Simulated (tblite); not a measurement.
# triplet C3H2Br+: levels of theory compared

We compute a comparison of 3 runs (GFN2-xTB, GFN1-xTB, IPEA1-xTB) of triplet C3H2Br+. 

Program for the calculation: tblite 0.8.0.

8 further runs of the same task are left out: 8 set aside as unsound or not needed.

### 1 Starting point

C3H2Br+: 6 atoms, total charge +1, spin state triplet. SMILES of the parent species: `Br[c+]1cc1`. Geometry: relaxed at GFN2-xTB. That shape belongs to the parent species and isn't relaxed for this state.

Bond lengths: Br1–C2 1.781 Å, C2–C3 1.401 Å, C2–C4 1.401 Å, C3–C4 1.365 Å, C3–H5 1.073 Å, C4–H6 1.073 Å. Angles: Br1–C2–C3 150.8°, Br1–C2–C4 150.8°, C3–C2–C4 58.3°, C2–C3–C4 60.8°, C2–C4–C3 60.8°, C2–C3–H5 149.4°, C4–C3–H5 149.8°, C2–C4–H6 149.4°, C3–C4–H6 149.7°.

### 2 Energy and gradient at GFN2-xTB (run 1)

File input.xyz:

```xyz
6

Br    -1.922330    -1.491040     0.481260
C     -0.541600    -0.420120     0.135700
C      0.832010    -0.215770    -0.047690
C     -0.019150     0.846430    -0.155800
H      1.828640    -0.612190    -0.079100
H     -0.177560     1.892690    -0.334360
```

File script.py:

```python
import json
import numpy as np
from tblite.interface import Calculator
from tblite.interface import symbols_to_numbers

symbols = list(map(str, np.loadtxt("input.xyz", skiprows=2, usecols=0, dtype=str, ndmin=1)))
numbers = np.array(symbols_to_numbers(symbols))
positions = np.loadtxt("input.xyz", skiprows=2, usecols=(1, 2, 3), ndmin=2) / 0.529177210903

tb = Calculator("GFN2-xTB", numbers, positions, charge=1, uhf=2)
tb.set("verbosity", 0)
tb.set("accuracy", 0.1)
res = tb.singlepoint()

print(f"E(total): {res.get('energy') * 627.5095:.8f} kcal/mol")
eps = np.atleast_2d(res.get("orbital-energies")) * 27.211386
occ = np.atleast_2d(res.get("orbital-occupations"))
filled = occ.sum(axis=0) if eps.shape[0] == 1 else occ[0]
homo = np.nonzero(filled > 0.5)[0].max()
print(f"HOMO {eps[0, homo]:.4f} eV")
if homo + 1 < eps.shape[1]:
    print(f"LUMO {eps[0, homo + 1]:.4f} eV, gap {eps[0, homo + 1] - eps[0, homo]:.4f} eV")
mu = res.get("dipole") * 2.541746
print(f"Dipole moment: {np.linalg.norm(mu):.4f} D, components " + " ".join(f"{c:.4f}" for c in mu))
q = res.get("charges")
g = res.get("gradient")
print("atom     charge      dE/dx        dE/dy        dE/dz   (Eh/bohr)")
for i, s in enumerate(symbols):
    print(f"{s:<2}{i + 1:<3} {q[i]:9.4f} {g[i, 0]:12.7f} {g[i, 1]:12.7f} {g[i, 2]:12.7f}")
print(f"gradient norm {np.linalg.norm(g):.6f} Eh/bohr")
out = {k: np.asarray(res.get(k)).tolist() for k in ("energy", "gradient", "charges", "dipole", "orbital-energies", "orbital-occupations")}
out.update(symbols=symbols, positions=(positions * 0.529177210903).tolist())
json.dump(out, open("results.json", "w"))
```

Command:

```bash
python script.py
```

Standard output:

```text
E(total): -6759.46052210 kcal/mol
HOMO -14.0277 eV
LUMO -13.9175 eV, gap 0.1102 eV
Dipole moment: 2.2642 D, components -1.7553 -1.3612 0.4391
atom     charge      dE/dx        dE/dy        dE/dz   (Eh/bohr)
Br1      0.3287    0.0057093    0.0044341   -0.0014236
C 2      0.1111    0.0829217    0.0642488   -0.0207708
C 3      0.0603   -0.0393360   -0.0498211    0.0134565
C 4      0.0604   -0.0584379   -0.0260014    0.0110383
H 5      0.2198    0.0035086    0.0048511   -0.0012759
H 6      0.2198    0.0056342    0.0022886   -0.0010245
gradient norm 0.141381 Eh/bohr
```

Run time: 0.17 s. Hardware: 1 thread of Intel Xeon at 2.70GHz, shared host.

### 3 Energy and gradient at GFN1-xTB (run 2)

File calc.py:

```python
import json
import numpy as np
from tblite.interface import Calculator

symbols = ["Br", "C", "C", "C", "H", "H"]
numbers = np.array([35, 6, 6, 6, 1, 1])
positions = np.array([  # bohr
    [-3.632677, -2.817657, 0.909450],
    [-1.023476, -0.793912, 0.256436],
    [1.572271, -0.407746, -0.090121],
    [-0.036188, 1.599521, -0.294419],
    [3.455629, -1.156871, -0.149477],
    [-0.335540, 3.576666, -0.631849],
])

calc = Calculator("GFN1-xTB", numbers, positions, charge=1, uhf=2)
calc.set("verbosity", 0)
calc.set("accuracy", 0.1)
wfn = calc.singlepoint()

print(f"E(total): {wfn.get('energy') * 627.5095:.8f} kcal/mol")
eps = np.atleast_2d(wfn.get("orbital-energies")) * 27.211386
occ = np.atleast_2d(wfn.get("orbital-occupations"))
filled = occ.sum(axis=0) if eps.shape[0] == 1 else occ[0]
homo = np.nonzero(filled > 0.5)[0].max()
print("  MO   occupation   energy/eV")
for i in range(max(0, homo - 4), min(eps.shape[1], homo + 5)):
    print(f"{i + 1:4d} {filled[i]:10.4f} {eps[0, i]:12.4f}")
mu = wfn.get("dipole") * 2.541746
print(f"dipole: {np.linalg.norm(mu):.4f} D, components " + " ".join(f"{c:.4f}" for c in mu))
q = wfn.get("charges")
g = wfn.get("gradient")
print("atom     charge      dE/dx        dE/dy        dE/dz   (Eh/bohr)")
for i, s in enumerate(symbols):
    print(f"{s:<2}{i + 1:<3} {q[i]:9.4f} {g[i, 0]:12.7f} {g[i, 1]:12.7f} {g[i, 2]:12.7f}")
print(f"gradient norm {np.linalg.norm(g):.6f} Eh/bohr")
out = {k: np.asarray(wfn.get(k)).tolist() for k in ("energy", "gradient", "charges", "dipole", "orbital-energies", "orbital-occupations")}
out.update(symbols=symbols, positions=(positions * 0.529177210903).tolist())
json.dump(out, open("results.json", "w"))
```

Command:

```bash
python calc.py
```

Standard output:

```text
E(total): -6607.58852723 kcal/mol
  MO   occupation   energy/eV
   7     2.0000     -21.2074
   8     2.0000     -20.7139
   9     2.0000     -20.1562
  10     1.0000     -19.4528
  11     0.9999     -15.2833
  12     0.0001     -14.8195
  13     0.0000     -14.1906
  14     0.0000     -11.3296
  15     0.0000     -11.0109
dipole: 0.9515 D, components -0.7376 -0.5720 0.1844
atom     charge      dE/dx        dE/dy        dE/dz   (Eh/bohr)
Br1      0.2446    0.0059207    0.0045984   -0.0014760
C 2      0.1426    0.0755886    0.0585835   -0.0189399
C 3      0.1241   -0.0199167   -0.0660633    0.0144325
C 4      0.1241   -0.0699685   -0.0036686    0.0080927
H 5      0.1823    0.0017023    0.0063330   -0.0013613
H 6      0.1823    0.0066736    0.0002170   -0.0007479
gradient norm 0.139988 Eh/bohr
```

Run time: 0.16 s. Hardware: 1 thread of Intel Xeon at 2.70GHz, shared host.

### 4 Energy and gradient at IPEA1-xTB (run 3)

File calc.py:

```python
import json
import numpy as np
from tblite.interface import Calculator

symbols = ["Br", "C", "C", "C", "H", "H"]
numbers = np.array([35, 6, 6, 6, 1, 1])
positions = np.array([  # bohr
    [-3.632677, -2.817657, 0.909450],
    [-1.023476, -0.793912, 0.256436],
    [1.572271, -0.407746, -0.090121],
    [-0.036188, 1.599521, -0.294419],
    [3.455629, -1.156871, -0.149477],
    [-0.335540, 3.576666, -0.631849],
])

calculator = Calculator("IPEA1-xTB", numbers, positions, charge=1, uhf=2)
calculator.set("verbosity", 0)
calculator.set("accuracy", 0.1)
calculator.add("spin-polarization", 1.0)
result = calculator.singlepoint()

print(f"E(total): {result.get('energy') * 2625.4996:.8f} kJ/mol")
eps = np.atleast_2d(result.get("orbital-energies")) * 27.211386
occ = np.atleast_2d(result.get("orbital-occupations"))
filled = occ.sum(axis=0) if eps.shape[0] == 1 else occ[0]
homo = np.nonzero(filled > 0.5)[0].max()
print(f"HOMO {eps[0, homo]:.4f} eV")
if homo + 1 < eps.shape[1]:
    print(f"LUMO {eps[0, homo + 1]:.4f} eV, gap {eps[0, homo + 1] - eps[0, homo]:.4f} eV")
mu = result.get("dipole") * 2.541746
print(f"Dipole moment: {np.linalg.norm(mu):.4f} D, components " + " ".join(f"{c:.4f}" for c in mu))
q = result.get("charges")
g = result.get("gradient")
print("atom     charge      dE/dx        dE/dy        dE/dz   (Eh/bohr)")
for i, s in enumerate(symbols):
    print(f"{s:<2}{i + 1:<3} {q[i]:9.4f} {g[i, 0]:12.7f} {g[i, 1]:12.7f} {g[i, 2]:12.7f}")
print(f"gradient norm {np.linalg.norm(g):.6f} Eh/bohr")
out = {k: np.asarray(result.get(k)).tolist() for k in ("energy", "gradient", "charges", "dipole", "orbital-energies", "orbital-occupations")}
out.update(symbols=symbols, positions=(positions * 0.529177210903).tolist())
json.dump(out, open("results.json", "w"))
```

Command:

```bash
python calc.py
```

Standard output:

```text
E(total): -30031.52740026 kJ/mol
HOMO -13.9942 eV
LUMO -13.4985 eV, gap 0.4957 eV
Dipole moment: 0.3389 D, components -0.2627 -0.2038 0.0655
atom     charge      dE/dx        dE/dy        dE/dz   (Eh/bohr)
Br1      0.2404   -0.0118816   -0.0092073    0.0029893
C 2      0.1196    0.0952130    0.0738011   -0.0238761
C 3      0.1072   -0.0261902   -0.0673326    0.0153386
C 4      0.1073   -0.0727111   -0.0094081    0.0094633
H 5      0.2127    0.0088601    0.0046683   -0.0018071
H 6      0.2128    0.0067097    0.0074785   -0.0021079
gradient norm 0.162622 Eh/bohr
```

It took 0.19 s on 1 thread of Intel Xeon at 2.70GHz, shared host.

### 5 All runs side by side

```
run      level  spin polarization  energy (Eh)  HOMO energy (eV)  LUMO energy (eV)  largest force (eV/Å)  wall time
  1   GFN2-xTB                  –   -10.771886            -14.03            -13.92                 5.499     0.17 s
  2   GFN1-xTB                  –   -10.529862            -15.28            -14.82                 5.013     0.16 s
  3  IPEA1-xTB                  1   -11.438405            -13.99            -13.50                 6.315     0.19 s
```

### 6 Outcome

| quantity | value |
| --- | --- |
| run 3: total energy | -11.43840 Eh |
| run 3: HOMO energy (as the program lists it) | -13.99 eV |
| run 3: LUMO energy (as the program lists it) | -13.50 eV |
| run 3: largest force on an atom | 6.315 eV/Å |

Force-field and semi-empirical energies have zeros of their own, so their totals don't compare. All runs together took 0.52 s, the longest 0.19 s.
